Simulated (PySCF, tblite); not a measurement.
# C4H9FGeS3: geometry, infrared bands and NMR shifts

What infrared bands and NMR shifts should C4H9FGeS3 (`CS[C@@H]1[S][GeH2][S][C@H]1CF`) show?

Computed with tblite 0.8.0 and PySCF 2.14.0, with density-fitted response routines of our own, on a single molecule in the gas phase. Atoms are numbered from 0 throughout.

## 1. The starting structure

18 atoms, charge 0, multiplicity 1; geometry from: force field or distance geometry start.

Bonds of the start (Å): C0–S1 1.82, S1–C2 1.83, C2–S3 1.84, S3–Ge4 2.24, Ge4–S5 2.24, S5–C6 1.83, C6–C7 1.51, C7–F8 1.39, C6–C2 1.53, C0–H9 1.11, C0–H10 1.10, C0–H11 1.12, C2–H12 1.09, Ge4–H13 1.52, Ge4–H14 1.54, C6–H15 1.12, C7–H16 1.12, C7–H17 1.11.

## 2. Optimising the geometry with GFN2-xTB

What the job is given:

```
{"job": {"kind": "relax", "xc": "GFN2-xTB", "basis": "xTB"}, "charge": 0, "multiplicity": 1}
C      2.314000     0.486300     1.593200
S      0.645700     0.927900     1.008300
C     -0.242200    -0.549100     0.388100
S      0.699700    -1.014900    -1.120700
Ge     0.490500     0.995700    -2.077000
S     -1.368700     1.522500    -0.942000
C     -1.610900    -0.093800    -0.117600
C     -1.976400    -1.046500    -1.226300
F     -3.220300    -0.739200    -1.771200
H      2.944900     1.401400     1.665300
H      2.809600    -0.272800     0.968500
H      2.288700     0.057400     2.632200
H     -0.295200    -1.346400     1.136200
H      0.290100     0.921000    -3.581800
H      1.709700     1.806500    -1.596400
H     -2.363700    -0.033200     0.707400
H     -1.187100    -0.906900    -2.015300
H     -1.937200    -2.109700    -0.927200
```

Run with:

```console
OMP_NUM_THREADS=1 python probes_run.py task.json out
```

One launch serves the whole session: the jobs run in the order shown.

The log of the run:

```text
step      E/eV     max force
  0    -804.17354    2.190
  1    -804.41517    1.605
  2    -804.66885    0.991
  3    -804.78290    0.773
  4    -804.90399    0.744
  5    -804.95559    0.694
  6    -805.01019    0.501
  7    -805.05402    0.609
  8    -805.09518    0.629
  9    -805.12475    0.437
 10    -805.14879    0.485
 11    -805.17637    0.579
 12    -805.20872    0.493
 13    -805.23314    0.424
 14    -805.24861    0.277
 15    -805.25879    0.207
 16    -805.26692    0.249
 17    -805.27760    0.268
 18    -805.29001    0.264
 19    -805.30150    0.221
 20    -805.31097    0.232
 21    -805.31986    0.217
 22    -805.32742    0.223
 23    -805.33275    0.160
 24    -805.33673    0.126
 25    -805.34032    0.149
 26    -805.34358    0.148
 27    -805.34618    0.101
 28    -805.34822    0.088
 29    -805.35035    0.096
 30    -805.35291    0.132
 31    -805.35557    0.133
 32    -805.35795    0.100
 33    -805.36007    0.095
 34    -805.36216    0.103
 35    -805.36434    0.121
 36    -805.36660    0.105
 37    -805.36878    0.106
 38    -805.37083    0.094
 39    -805.37289    0.103
 40    -805.37508    0.138
 41    -805.37751    0.133
 42    -805.38022    0.129
 43    -805.38318    0.138
 44    -805.38653    0.149
 45    -805.39043    0.182
 46    -805.39475    0.165
 47    -805.39899    0.145
 48    -805.40258    0.144
 49    -805.40538    0.144
 50    -805.40772    0.134
 51    -805.40923    0.114
 52    -805.41029    0.103
 53    -805.41140    0.068
 54    -805.41231    0.062
 55    -805.41306    0.081
 56    -805.41404    0.098
 57    -805.41485    0.063
 58    -805.41534    0.038
 59    -805.41565    0.037
 60    -805.41591    0.036
 61    -805.41614    0.032
 62    -805.41629    0.023
 63    -805.41638    0.020
 64    -805.41648    0.024
 65    -805.41661    0.030
 66    -805.41677    0.040
 67    -805.41698    0.043
 68    -805.41723    0.046
 69    -805.41756    0.047
 70    -805.41797    0.053
 71    -805.41839    0.045
 72    -805.41872    0.040
 73    -805.41898    0.036
 74    -805.41930    0.045
 75    -805.41979    0.062
 76    -805.42049    0.077
 77    -805.42123    0.069
 78    -805.42176    0.043
 79    -805.42203    0.035
 80    -805.42215    0.039
 81    -805.42231    0.035
 82    -805.42243    0.026
 83    -805.42255    0.019
 84    -805.42260    0.016
 85    -805.42270    0.020
 86    -805.42279    0.023
 87    -805.42289    0.024
 88    -805.42297    0.023
 89    -805.42303    0.018
 90    -805.42309    0.017
 91    -805.42314    0.019
 92    -805.42320    0.020
 93    -805.42324    0.013
 94    -805.42326    0.013
 95    -805.42328    0.014
 96    -805.42331    0.012
 97    -805.42333    0.011
 98    -805.42334    0.009
```

Relaxation path: (not every step is listed)

| step | energy from step 0 (eV) | largest force (eV/Å) |
| --- | --- | --- |
| 0 | 0.0000 | 2.1898 |
| 1 | -0.2416 | 1.6052 |
| 2 | -0.4953 | 0.9908 |
| 3 | -0.6094 | 0.7727 |
| 4 | -0.7305 | 0.7439 |
| 5 | -0.7821 | 0.6942 |
| 6 | -0.8366 | 0.5009 |
| 7 | -0.8805 | 0.6091 |
| 8 | -0.9216 | 0.6289 |
| 16 | -1.0934 | 0.2491 |
| 24 | -1.1632 | 0.1257 |
| 32 | -1.1844 | 0.1002 |
| 40 | -1.2015 | 0.1382 |
| 48 | -1.2290 | 0.1443 |
| 56 | -1.2405 | 0.0979 |
| 64 | -1.2429 | 0.0244 |
| 72 | -1.2452 | 0.0401 |
| 80 | -1.2486 | 0.0395 |
| 88 | -1.2494 | 0.0235 |
| 93 | -1.2497 | 0.0132 |
| 94 | -1.2497 | 0.0130 |
| 95 | -1.2497 | 0.0139 |
| 96 | -1.2498 | 0.0116 |
| 97 | -1.2498 | 0.0112 |
| 98 | -1.2498 | 0.0094 |

Distances of close pairs at the start and the end, largest changes first:

| bond | before (Å) | after (Å) | change (Å) |
| --- | --- | --- | --- |
| C0–H11 | 1.124 | 1.087 | -0.038 |
| C0–H9 | 1.114 | 1.085 | -0.029 |
| C7–H16 | 1.125 | 1.096 | -0.029 |
| C7–F8 | 1.392 | 1.365 | -0.028 |
| C6–H15 | 1.118 | 1.094 | -0.025 |
| Ge4–H14 | 1.541 | 1.517 | -0.024 |
| Ge4–S5 | 2.241 | 2.219 | -0.022 |
| C6–C7 | 1.507 | 1.526 | +0.020 |

The end geometry stands in the next job.

## 3. Infrared spectrum with GFN2-xTB

What the job is given:

```
{"job": {"kind": "ir", "xc": "GFN2-xTB", "basis": "xTB"}, "charge": 0, "multiplicity": 1}
C      2.139073     0.253452     1.807457
S      0.652483     1.067001     1.172313
C     -0.008449    -0.312358     0.173558
S      1.103348    -0.735390    -1.220688
Ge     0.582818     1.146390    -2.287002
S     -1.417992     1.511506    -1.398571
C     -1.404223     0.024839    -0.314553
C     -2.052791    -1.165776    -1.015586
F     -3.410083    -1.023896    -1.035779
H      2.700613     1.010641     2.344017
H      2.721242    -0.126631     0.971707
H      1.854260    -0.551862     2.479243
H     -0.035448    -1.198499     0.811388
H      0.583634     0.881941    -3.779442
H      1.563297     2.266112    -1.994280
H     -2.022767     0.307755     0.542122
H     -1.720773    -1.252751    -2.056409
H     -1.837001    -2.096159    -0.475912
```

The log of the run:

```text
mode    cm-1     km/mol
  1      39.8      2.14
  2      51.5      1.65
  3      73.8      3.61
  4      84.6      7.42
  5     122.8      0.55
  6     151.5      1.74
  7     184.9      7.08
  8     204.4      0.98
  9     254.6      1.03
 10     270.7      5.68
 11     336.8      7.82
 12     381.2     12.91
 13     391.8     22.99
 14     421.0     17.06
 15     422.7     44.62
 16     502.2      3.61
 17     561.6     57.84
 18     603.9     99.08
 19     619.2     99.78
 20     711.3     10.17
 21     730.5      3.62
 22     737.6      8.95
 23     810.3    283.89
 24     947.7     10.13
 25     953.5      1.67
 26     955.6      0.75
 27    1027.8      7.85
 28    1055.2     47.55
 29    1079.2     27.24
 30    1135.4     21.87
 31    1162.7      7.40
 32    1195.9      4.84
 33    1216.7      5.66
 34    1251.8      8.10
 35    1316.5      0.35
 36    1330.6      5.86
 37    1435.0      2.23
 38    1438.7      8.58
 39    1442.4      5.75
 40    1846.7    145.60
 41    1904.8    431.90
 42    2923.6     19.05
 43    2933.3     17.59
 44    2944.0     11.67
 45    2959.5      6.56
 46    3017.0      2.54
 47    3024.7      5.23
 48    3065.5      0.90
```

The strongest bands and the atoms that carry them (share of the mass-weighted mode):

| cm⁻¹ | km/mol | atoms |
| --- | --- | --- |
| 423 | 44.6 | H14 42 %, H13 39 % |
| 562 | 57.8 | C2 24 %, H14 24 %, C6 16 %, S5 10 % |
| 604 | 99.1 | C2 23 %, H14 21 %, S5 17 %, H13 16 % |
| 619 | 99.8 | C2 26 %, S3 19 %, C6 16 %, H13 14 % |
| 810 | 283.9 | H13 50 %, H14 48 % |
| 1055 | 47.5 | C7 34 %, F8 26 %, C6 12 % |
| 1847 | 145.6 | H14 63 %, H13 36 % |
| 1905 | 431.9 | H13 63 %, H14 35 % |

## 4. Shielding tensors: PBE0/pcSseg-1

Same as in step 3 but for these lines:

```diff
@@ -1,2 +1,2 @@
-{"job": {"kind": "ir", "xc": "GFN2-xTB", "basis": "xTB"}, "charge": 0, "multiplicity": 1}
+{"job": {"kind": "nmr", "xc": "PBE0", "basis": "pcSseg-1"}, "charge": 0, "multiplicity": 1}
 C      2.139073     0.253452     1.807457
```

Level: GIAO PBE0/pcSseg-1 NMR shielding, non-relativistic, gas phase.

The log of the run:

```text
coarse grid: 74632 points
cycle   1  E = -3527.9376476322  dE =  4.408e-01  |g| = 1.007e+00  |ddm| = 4.187e+00
cycle   2  E = -3527.8646432275  dE =  7.300e-02  |g| = 1.179e+00  |ddm| = 1.538e+00
cycle   3  E = -3528.0346266063  dE = -1.700e-01  |g| = 1.556e-01  |ddm| = 1.032e+00
cycle   4  E = -3528.0386121673  dE = -3.986e-03  |g| = 7.065e-02  |ddm| = 2.082e-01
cycle   5  E = -3528.0395484863  dE = -9.363e-04  |g| = 1.414e-02  |ddm| = 8.213e-02
cycle   6  E = -3528.0396030131  dE = -5.453e-05  |g| = 3.853e-03  |ddm| = 2.302e-02
cycle   7  E = -3528.0396064920  dE = -3.479e-06  |g| = 8.179e-04  |ddm| = 4.719e-03
final grid: 153064 points
cycle   8  E = -3528.0397523683  dE = -6.692e-08  |g| = 1.013e-03  |ddm| = 3.259e-03
cycle   9  E = -3528.0397521423  dE =  2.260e-07  |g| = 1.451e-03  |ddm| = 2.310e-03
cycle  10  E = -3528.0397525737  dE = -4.314e-07  |g| = 1.156e-04  |ddm| = 1.406e-03
cycle  11  E = -3528.0397525768  dE = -3.109e-09  |g| = 3.177e-05  |ddm| = 1.592e-04
cycle  12  E = -3528.0397525771  dE = -2.201e-10  |g| = 5.699e-06  |ddm| = 3.675e-05
converged SCF energy = -3528.0397525771

GIAO shielding tensors (ppm)
atom      isotropic    diamagn.    paramagn.     s11        s22        s33       span
  0 C      166.383     251.705     -85.322    150.275    161.306    187.568     37.293
  1 S      444.619    1057.228    -612.610    245.582    397.306    690.968    445.386
  2 C      114.439     252.677    -138.238     95.479    115.805    132.033     36.554
  3 S      559.752    1057.807    -498.055    330.289    525.091    823.874    493.585
  4 Ge    1344.393    2757.380   -1412.986   1213.196   1323.843   1496.141    282.945
  5 S      593.011    1056.322    -463.311    428.906    497.026    853.100    424.195
  6 C      124.454     247.222    -122.768     99.161    123.905    150.298     51.138
  7 C       91.340     243.533    -152.193     65.148     81.088    127.785     62.637
  8 F      412.714     467.012     -54.298    381.327    399.106    457.711     76.384
  9 H       29.684      28.855       0.829     24.439     25.958     38.655     14.216
 10 H       29.004      30.826      -1.822     22.944     30.501     33.567     10.623
 11 H       29.549      30.158      -0.608     23.795     26.753     38.099     14.304
 12 H       27.528      33.229      -5.702     23.104     25.948     33.531     10.428
 13 H       26.154      28.439      -2.285     19.186     19.875     39.402     20.215
 14 H       25.984      28.666      -2.682     18.747     20.370     38.834     20.087
 15 H       27.770      30.515      -2.745     23.007     25.729     34.575     11.568
 16 H       27.288      29.244      -1.955     21.570     27.555     32.741     11.171
 17 H       27.036      28.912      -1.876     21.210     27.732     32.167     10.957
```

It took 2 min on 1 thread of Arm Neoverse N1, shared host; peak memory 1.1 GiB.

Shifts follow as δ = σ(reference) − σ, with reference shieldings (ppm) from runs at the same level and on the same kind of geometry: 1H TMS 31.72, 13C TMS 186.9, 19F CFCl3 170.9, 33S CS2 504, 73Ge GeMe4 1331. The references are single molecules in the gas phase, so shifts against H2O, NH3, PH3, H3PO4 or CFCl3 are not on the usual liquid scales and can be off by tens of ppm. Atoms listed in one row are averaged.

| atoms | environment | σ (ppm) | δ (ppm) |
| --- | --- | --- | --- |
| C7 | sp3 CH2 bonded to F | 91.3 | 95.6 |
| C2 | sp3 CH bonded to 2 S | 114.4 | 72.5 |
| C6 | sp3 CH bonded to S | 124.5 | 62.5 |
| C0 | methyl carbon bonded to S | 166.4 | 20.5 |
| H14 | hydrogen on a germanium bonded to 2 S, in a 5-membered ring | 25.98 | 5.73 |
| H13 | hydrogen on a germanium bonded to 2 S, in a 5-membered ring | 26.15 | 5.56 |
| H17 | hydrogen on an sp3 CH2 bonded to F | 27.04 | 4.68 |
| H16 | hydrogen on an sp3 CH2 bonded to F | 27.29 | 4.43 |
| H12 | hydrogen on an sp3 CH bonded to 2 S | 27.53 | 4.19 |
| H15 | hydrogen on an sp3 CH bonded to S | 27.77 | 3.95 |
| H9, H10, H11 | hydrogen on a methyl carbon bonded to S | 29.41 | 2.30 |
| S1 | sulfide sulfur | 445 | 59 |
| S3 | sulfur bonded to C, Ge, in a 5-membered ring | 560 | -56 |
| S5 | sulfur bonded to C, Ge, in a 5-membered ring | 593 | -89 |
| Ge4 | germanium bonded to 2 S, 2 H, in a 5-membered ring | 1344 | -13 |
| F8 | fluorine on an sp3 carbon | 412.7 | -241.8 |

The run also stored atomic charges by several schemes (e):

| atoms | Mulliken | IAO | Hirshfeld | ESP fit |
| --- | --- | --- | --- | --- |
| C0 | -0.37 | -0.51 | -0.12 | -0.26 |
| S1 | 0.06 | 0.10 | 0.01 | -0.08 |
| C2 | -0.47 | -0.28 | -0.04 | -0.71 |
| S3 | -0.12 | -0.17 | -0.08 | -0.13 |
| Ge4 | 0.24 | 0.51 | 0.29 | 0.49 |
| S5 | -0.10 | -0.15 | -0.08 | -0.18 |
| C6 | -0.37 | -0.20 | -0.04 | -0.15 |
| C7 | 0.31 | 0.05 | 0.01 | 0.10 |
| F8 | -0.33 | -0.32 | -0.12 | -0.21 |

Mayer bond orders: C0–S1 0.99, S1–C2 0.99, C2–S3 0.98, S3–Ge4 0.95, Ge4–S5 0.99, S5–C6 1.01, C6–C7 0.95, C7–F8 0.90, C6–C2 0.93.

Ring of atoms C2, S3, Ge4, S5, C6: NICS(0) -10.1, NICS(1) -5.8, NICS(1)zz -8.6 ppm (means of both faces).

## 5. What came out

| quantity | value |
| --- | --- |
| strongest single infrared mode (GFN2-xTB) | 1905 cm⁻¹, 432 km/mol |
| zero-point energy (GFN2-xTB) | 74.7 kcal/mol |
| 13C shifts against TMS (PBE0/pcSseg-1) | 95.6, 72.5, 62.5, 20.5 ppm |
| 1H shifts against TMS (PBE0/pcSseg-1, means over atoms taken as alike) | 5.73, 5.56, 4.68, 4.43, 4.19, 3.95, 2.30 ppm |
| 33S shifts against CS2 (PBE0/pcSseg-1) | 59, -56, -89 ppm |
| 73Ge shifts against GeMe4 (PBE0/pcSseg-1) | -13 ppm |
| 19F shifts against CFCl3 (PBE0/pcSseg-1) | -241.8 ppm |

Over 98 steps the energy fell by 1.250 eV; of the close pairs, C0–H11 changed most, 1.124 to 1.087 Å. No mode is imaginary among the 48: a minimum at this level. The strongest single mode, at 1905 cm⁻¹, moves mainly H13 and H14. Unscaled tight-binding wavenumbers are off by several per cent, some by more. Its intensities can rank the bands wrongly. C7 (sp3 CH2 bonded to F) lies farthest downfield among carbon, at 95.6 ppm; pulled downfield by the heteroatom. At PBE0/pcSseg-1: Shielding is most anisotropic at S3 (span 494 ppm, paramagnetic term -498 ppm). Spin-orbit coupling is left out, which matters for shieldings and couplings at and beside the heavy atoms.
